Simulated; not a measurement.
**Mg3AlC6N6: one candidate of a structure search**

Aim: relax a trial structure of Mg3AlC6N6 and see where it ends.

Method: DFT PBE, scalar-relativistic, plane waves, PAW.

## Step 1: The starting structure

Symmetry: Fm-3m, No. 225, cubic system. The conventional cell has a = 10.225 Å, b = 10.225 Å, c = 10.225 Å, α = 90.00°, β = 90.00°, γ = 90.00°. Around Mg (site symmetry m-3m) lie 6 C at 1.98 Å. Around Mg (site symmetry -43m) lie 12 C at 3.66 Å and 12 N at 3.66 Å. Al (site symmetry m-3m) is surrounded by 6 N at 1.96 Å. C (site symmetry 4mm) is surrounded by 1 N at 1.17 Å and 1 Mg at 1.98 Å. N (site symmetry 4mm) has 1 C at 1.17 Å and 1 Al at 1.96 Å in its first shell of neighbours.

Coordinates:

```
Mg Al C N
1.0
     0.00000    5.11250    5.11250
     5.11250    0.00000    5.11250
     5.11250    5.11250    0.00000
Mg Al C N
3 1 6 6
Cartesian
  0.0000 0.0000 0.0000
  2.5562 2.5562 2.5562
  7.6687 7.6687 7.6687
  5.1125 5.1125 5.1125
  1.9800 5.1125 5.1125
  5.1125 1.9800 5.1125
  5.1125 5.1125 1.9800
  8.2450 5.1125 5.1125
  5.1125 8.2450 5.1125
  5.1125 5.1125 8.2450
  3.1500 5.1125 5.1125
  5.1125 3.1500 5.1125
  5.1125 5.1125 3.1500
  7.0750 5.1125 5.1125
  5.1125 7.0750 5.1125
  5.1125 5.1125 7.0750
```

A structure generator made this guess: cyanide-bridged rock-salt net of two metals, 2 guest cations a cell (Fm-3m, No. 225). The dimensions are guesses.

## Step 2: The guess as it stands, on a coarse mesh

input.yaml

```yaml
crystal:
  lattice:
    - [0.0, 5.1125, 5.1125]
    - [5.1125, 0.0, 5.1125]
    - [5.1125, 5.1125, 0.0]
  atoms:
    - { symbol: Mg, position: [0.0, 0.0, 0.0] }
    - { symbol: Mg, position: [0.25, 0.25, 0.25] }
    - { symbol: Mg, position: [0.75, 0.75, 0.75] }
    - { symbol: Al, position: [0.5, 0.5, 0.5] }
    - { symbol: C, position: [0.80635697, 0.19364303, 0.19364303] }
    - { symbol: C, position: [0.19364303, 0.80635697, 0.19364303] }
    - { symbol: C, position: [0.19364303, 0.19364303, 0.80635697] }
    - { symbol: C, position: [0.19364303, 0.80635697, 0.80635697] }
    - { symbol: C, position: [0.80635697, 0.19364303, 0.80635697] }
    - { symbol: C, position: [0.80635697, 0.80635697, 0.19364303] }
    - { symbol: "N", position: [0.69193154, 0.30806846, 0.30806846] }
    - { symbol: "N", position: [0.30806846, 0.69193154, 0.30806846] }
    - { symbol: "N", position: [0.30806846, 0.30806846, 0.69193154] }
    - { symbol: "N", position: [0.30806846, 0.69193154, 0.69193154] }
    - { symbol: "N", position: [0.69193154, 0.30806846, 0.69193154] }
    - { symbol: "N", position: [0.69193154, 0.69193154, 0.30806846] }
basis:
  ecutwfc: 420
kpoints:
  mp_grid: { grid: [4, 4, 4] }
hamiltonian:
  xc: pbe
scf:
  occupations: { method: gaussian, width: 0.1 }
  lower_state_search: "off"
output:
  forces: true
  stress: true
  eigenvalues: true
```

Command:

```console
$ dft run input.yaml --threads 1 --pin off --max-ram 2560MiB --backend cpu --events-out ev --progress --plain --runs-dir out
```

Log (excerpt; [...] marks lines left out):

```text
Warning: RAYON_NUM_THREADS=1 ignored (pool sized by the plan → 1); use --threads N
[...]
Pseudopotentials: kind: paw
Pseudopotential: Mg, paw, valence charge 10, recommended cutoff 420 eV (normal), Mg.paw
Pseudopotential: Al, paw, valence charge 3, recommended cutoff 420 eV (normal), Al.paw
Pseudopotential: C, paw, valence charge 4, recommended cutoff 420 eV (normal), C.paw
Pseudopotential: N, paw, valence charge 5, recommended cutoff 420 eV (normal), N.paw
Functional definition: PBE
[...]
Crystal: 16 atoms, lattice volume = 267.258 Å³
Basis set: ecut = 420 eV, 5161 PW (Γ), exchange–correlation on 100×100×100 points (8 copies of the dense FFT grid, shifted against one another)
[...]
Entropy (-TS):   -0.054333 eV (-3.396 meV/atom)
Fermi energy:    3.214710 eV
[...]
--- Forces (eV/Å), atoms counted from 1 ---
  atom   1  Mg    -0.00000000     0.00000000    -0.00000000
  atom   2  Mg     0.00000000     0.00000000     0.00000000
  atom   3  Mg    -0.00000000     0.00000000    -0.00000000
  atom   4  Al    -0.00000000    -0.00000000    -0.00000000
  atom   5  C      2.77863302    -0.00000000     0.00000000
  atom   6  C     -0.00000000     2.77863302     0.00000000
  atom   7  C      0.00000000    -0.00000000     2.77863302
  atom   8  C     -2.77863302    -0.00000000     0.00000000
[...]
--- Stress (GPa, compression-positive) ---
        8.409129      -0.000000       0.000000
       -0.000000       8.409129       0.000000
       -0.000000       0.000000       8.409129
  P = ⅓ Tr σ = 8.4091 GPa (84.091 kbar)
--- Band table (eV; the first three rows and the last of 8) ---
[...]
```

Wall time 5.6 s (1 thread of Intel Xeon Platinum 8488C (Sapphire Rapids), shared host); peak memory 0.57 GiB.

The probe gives pressure 8.4 GPa, largest force 2.78 eV/Å, gap on this mesh none (metal). A cheap, loose relaxation comes first.

## Step 3: Spin check on a coarse mesh

input.yaml

```yaml
crystal:
  lattice:
    - [0.0, 5.1125, 5.1125]
    - [5.1125, 0.0, 5.1125]
    - [5.1125, 5.1125, 0.0]
  atoms:
    - { symbol: Mg, position: [0.0, 0.0, 0.0] }
    - { symbol: Mg, position: [0.25, 0.25, 0.25] }
    - { symbol: Mg, position: [0.75, 0.75, 0.75] }
    - { symbol: Al, position: [0.5, 0.5, 0.5] }
    - { symbol: C, position: [0.80635697, 0.19364303, 0.19364303], spin: 1.0 }
    - { symbol: C, position: [0.19364303, 0.80635697, 0.19364303], spin: 1.0 }
    - { symbol: C, position: [0.19364303, 0.19364303, 0.80635697], spin: 1.0 }
    - { symbol: C, position: [0.19364303, 0.80635697, 0.80635697], spin: 1.0 }
    - { symbol: C, position: [0.80635697, 0.19364303, 0.80635697], spin: 1.0 }
    - { symbol: C, position: [0.80635697, 0.80635697, 0.19364303], spin: 1.0 }
    - { symbol: "N", position: [0.69193154, 0.30806846, 0.30806846], spin: 1.0 }
    - { symbol: "N", position: [0.30806846, 0.69193154, 0.30806846], spin: 1.0 }
    - { symbol: "N", position: [0.30806846, 0.30806846, 0.69193154], spin: 1.0 }
    - { symbol: "N", position: [0.30806846, 0.69193154, 0.69193154], spin: 1.0 }
    - { symbol: "N", position: [0.69193154, 0.30806846, 0.69193154], spin: 1.0 }
    - { symbol: "N", position: [0.69193154, 0.69193154, 0.30806846], spin: 1.0 }
basis:
  ecutwfc: 420
kpoints:
  mp_grid: { grid: [4, 4, 4] }
hamiltonian:
  xc: pbe
scf:
  occupations: { method: gaussian, width: 0.1 }
  lower_state_search: "off"
output:
  forces: true
  stress: true
  eigenvalues: true
  populations: true
magnetization:
  spin_polarized: true
```

Command:

```console
$ dft run input.yaml --threads 1 --pin off --max-ram 2560MiB --backend cpu --events-out ev --progress --plain --runs-dir out
```

Log:

```text
[... 54 lines left out ...]
SCF 1 converged in 17 iterations: F = -10112.314372 eV  dr2 = 7.50e-11
SCF converged after 17 iterations
Magnetization: 1.0000 μB (44.0000 up, 43.0000 down)
Absolute magnetization: 1.0168 μB (∫|ρ↑−ρ↓|, with the PAW one-centre terms)
Spin contamination: 0.0016 ħ² per cell (⟨S²⟩ above its minimum at these occupations)
Per-site moments (μB) at R_I (Å): [(0.0002951395010305899, 0.816749992471875), (0.32011166284018583, 1.5100481995149075), (0.32011166284018616, 1.5100481995149073), (0.00013646425455807808, 0.80953124855625), (-7.82236041988103e-5, 0.482625008971875), (-7.822360419880046e-5, 0.482625008971875), (-7.822360419879398e-5, 0.482625008971875), (-7.822360419881641e-5, 0.482625008971875), (-7.822360419884132e-5, 0.482625008971875), (-7.822360419883658e-5, 0.482625008971875), (0.0072112297819691765, 0.482625008971875), (0.007211229781969148, 0.482625008971875), (0.007211229781969172, 0.482625008971875), (0.007211229781969175, 0.482625008971875), (0.007211229781969166, 0.482625008971875), (0.007211229781969172, 0.482625008971875)]
Free energy (F): -10112.314372 eV
Harris-Foulkes:  -10112.314372 eV  (|F-HF|=5.46e-11)
Internal energy: -10112.288136 eV  (E = F + TS)
E sigma→0 (E₀):  -10112.301254 eV
Entropy (-TS):   -0.026237 eV (-1.640 meV/atom)
Fermi energy:    3.402670 eV
--- Per-component energies (eV) ---
  E_band       = -1423.876030
  E_kinetic    = 1548.854433
  E_local      = -8593.042281  (includes V_loc(G=0)·N_el)
  E_nonlocal   = 758.104111
  E_hartree    = 3020.361160
  E_xc         = -760.252916
  E_vxc        = -934.518839  (∫ρ·V_xc dr)
  E_paw        = -2705.029823  (= ΣΔE_a)
  E_vpaw       = -243.996421  (= ΣTr[D̂ρ^β])
  E_aug_tail   = 0.000631  (compensation charges beyond the density's cutoff)
  E_ewald      = -3381.283451
  E_smearing   = -0.026237  (= −TS)
  E_closure    = 0.000000  (closes the sum)
  Σ components = -10112.314372   (vs F -10112.314372, Δ=0.00e0)
--- Forces (eV/Å), atoms counted from 1 ---
  atom   1  Mg     0.00000000     0.00000000     0.00000000
  atom   2  Mg     0.00000000     0.00000000     0.00000000
  atom   3  Mg    -0.00000000     0.00000000    -0.00000000
  atom   4  Al     0.00000000     0.00000000    -0.00000000
  atom   5  C      2.79126298     0.00000000    -0.00000000
  atom   6  C     -0.00000000     2.79126298    -0.00000000
  atom   7  C     -0.00000000     0.00000000     2.79126298
  atom   8  C     -2.79126298    -0.00000000     0.00000000
  atom   9  C      0.00000000    -2.79126298    -0.00000000
  atom  10  C     -0.00000000    -0.00000000    -2.79126298
  atom  11  N      0.11460433    -0.00000000    -0.00000000
  atom  12  N      0.00000000     0.11460433     0.00000000
  atom  13  N      0.00000000     0.00000000     0.11460433
  atom  14  N     -0.11460433     0.00000000    -0.00000000
  atom  15  N     -0.00000000    -0.11460433     0.00000000
  atom  16  N     -0.00000000     0.00000000    -0.11460433
  max |Σ_I F_I| component: 8.88e-16 eV/Å
--- Stress (GPa, compression-positive) ---
        8.430078       0.000000      -0.000000
        0.000000       8.430078      -0.000000
       -0.000000       0.000000       8.430078
  P = ⅓ Tr σ = 8.4301 GPa (84.301 kbar)
--- Band table (eV; the first three rows and the last of 16) ---
  k-point 0 ↑: bands = ["-73.2546", "-73.2546", "-69.5881", "-40.0208", "-40.0208", "-40.0208", "-40.0208", "-40.0208", "-40.0208", "-36.3623", "-36.3623", "-36.3623", "-15.7752", "-15.4056", "-15.4056", "-15.4056", "-15.2598", "-15.2598", "-7.7867", "-5.4166", "-5.4166", "-5.4166", "-4.4830", "-3.7519", "-3.7519", "-2.6476", "-2.6476", "-2.6476", "-1.9331", "-1.9331", "-1.9331", "-1.3226", "-1.3226", "-1.3226", "-1.1325", "-1.1325", "-1.1325", "-0.6955", "-0.6955", "-0.6955", "0.3100", "0.3100", "2.0548", "2.7279", "4.4379", "4.4379", "4.4379", "6.5843", "6.5843", "6.5843", "7.1806", "7.1806", "7.1806", "7.4743", "7.4743", "7.4743", "8.0683", "8.0683", "8.0683", "8.9166", "8.9166", "9.1539", "9.1539", "9.1539", "10.8267", "11.5455"]
  k-point 1 ↑: bands = ["-73.2546", "-73.2546", "-69.5881", "-40.0208", "-40.0208", "-40.0208", "-40.0208", "-40.0208", "-40.0208", "-36.3623", "-36.3623", "-36.3623", "-15.7474", "-15.4382", "-15.3939", "-15.3939", "-15.2728", "-15.2728", "-7.6767", "-5.7894", "-5.3127", "-5.3127", "-4.1235", "-3.9444", "-3.9444", "-2.7803", "-2.5474", "-2.5474", "-1.9168", "-1.8735", "-1.8735", "-1.4938", "-1.4938", "-1.2458", "-1.2126", "-1.1985", "-1.1985", "-0.7913", "-0.5403", "-0.5403", "0.2639", "0.2639", "2.3478", "2.8497", "4.7446", "4.7796", "4.7796", "6.1488", "6.5229", "6.5229", "6.9739", "7.1025", "7.1025", "7.3735", "7.3735", "7.4256", "7.5922", "7.5922", "7.6833", "8.7793", "8.7793", "8.9446", "9.8510", "9.8510", "10.8268", "11.6934"]
  k-point 2 ↑: bands = ["-73.2546", "-73.2546", "-69.5881", "-40.0208", "-40.0208", "-40.0208", "-40.0208", "-40.0208", "-40.0208", "-36.3623", "-36.3623", "-36.3623", "-15.7120", "-15.4782", "-15.3789", "-15.3789", "-15.2890", "-15.2890", "-7.5405", "-6.0936", "-5.1777", "-5.1777", "-4.1626", "-4.1626", "-3.8184", "-2.9481", "-2.3456", "-2.3456", "-1.9538", "-1.9538", "-1.9039", "-1.6475", "-1.6475", "-1.2879", "-1.2288", "-1.2288", "-1.1013", "-0.9545", "-0.3691", "-0.3691", "0.1849", "0.1849", "2.8173", "2.8510", "5.1063", "5.3317", "5.3317", "5.8536", "6.1075", "6.1075", "6.6624", "6.7312", "7.0584", "7.0584", "7.1638", "7.1638", "7.7906", "7.7906", "8.0099", "8.2058", "8.2058", "8.6182", "10.8877", "11.2623", "11.2623", "11.3621"]
  k-point 7 ↓: bands = ["-73.1896", "-73.1896", "-69.5878", "-39.9529", "-39.9529", "-39.9529", "-39.9529", "-39.9529", "-39.9529", "-36.3619", "-36.3619", "-36.3619", "-15.6775", "-15.4169", "-15.3936", "-15.3936", "-15.2884", "-15.2614", "-7.4879", "-5.8417", "-5.2945", "-5.2945", "-4.7679", "-4.0375", "-2.8323", "-2.8323", "-2.8061", "-2.1940", "-2.1421", "-2.1421", "-1.9451", "-1.5386", "-1.5386", "-1.5325", "-1.4148", "-1.0398", "-1.0398", "-0.6335", "-0.3950", "-0.3950", "0.0838", "0.2367", "3.5167", "3.5167", "5.2088", "5.2088", "5.8798", "6.1762", "6.4018", "6.6218", "6.6218", "6.9892", "7.0034", "7.0034", "7.2527", "7.2994", "7.7555", "7.7555", "7.9627", "8.1412", "8.5707", "8.5707", "10.8661", "10.8661", "10.9653", "11.7087"]
--- Löwdin populations: 16 sites ---
  site symbol       q [e]    m [muB]
     0     Mg      8.4677     0.0001
     1     Mg      9.4464     0.4621
     2     Mg      9.4464     0.4621
     3     Al      2.1485     0.0025
     4      C      4.2346    -0.0029
     5      C      4.2346    -0.0029
     6      C      4.2346    -0.0029
     7      C      4.2346    -0.0029
     8      C      4.2346    -0.0029
     9      C      4.2346    -0.0029
    10      N      5.2466     0.0143
    11      N      5.2466     0.0143
    12      N      5.2466     0.0143
    13      N      5.2466     0.0143
    14      N      5.2466     0.0143
    15      N      5.2466     0.0143
  spilling = 0.006945 (of n_electrons = 87.000000)
```

Run time: 19 s. Hardware: 1 thread of Intel Xeon Platinum 8488C (Sapphire Rapids), shared host; peak memory 0.72 GiB.

Per atom:

| atom | moment in the atom's sphere (μB) | Löwdin electrons |
| --- | --- | --- |
| Mg1 | 0.00 | 8.47 |
| Mg2 | 0.32 | 9.45 |
| Mg3 | 0.32 | 9.45 |
| Al4 | 0.00 | 2.15 |
| C5 | 0.00 | 4.23 |
| C6 | 0.00 | 4.23 |
| C7 | 0.00 | 4.23 |
| C8 | 0.00 | 4.23 |
| C9 | 0.00 | 4.23 |
| C10 | 0.00 | 4.23 |
| N11 | 0.01 | 5.25 |
| N12 | 0.01 | 5.25 |
| N13 | 0.01 | 5.25 |
| N14 | 0.01 | 5.25 |
| N15 | 0.01 | 5.25 |
| N16 | 0.01 | 5.25 |

The Löwdin counts miss 0.60 of the 87 electrons, which the atomic orbitals do not span, so they are no charges.

The workflow keeps spin only above 0.25 μB on a site, so spin is kept from here on.

(Continued in part 2 of 3.)
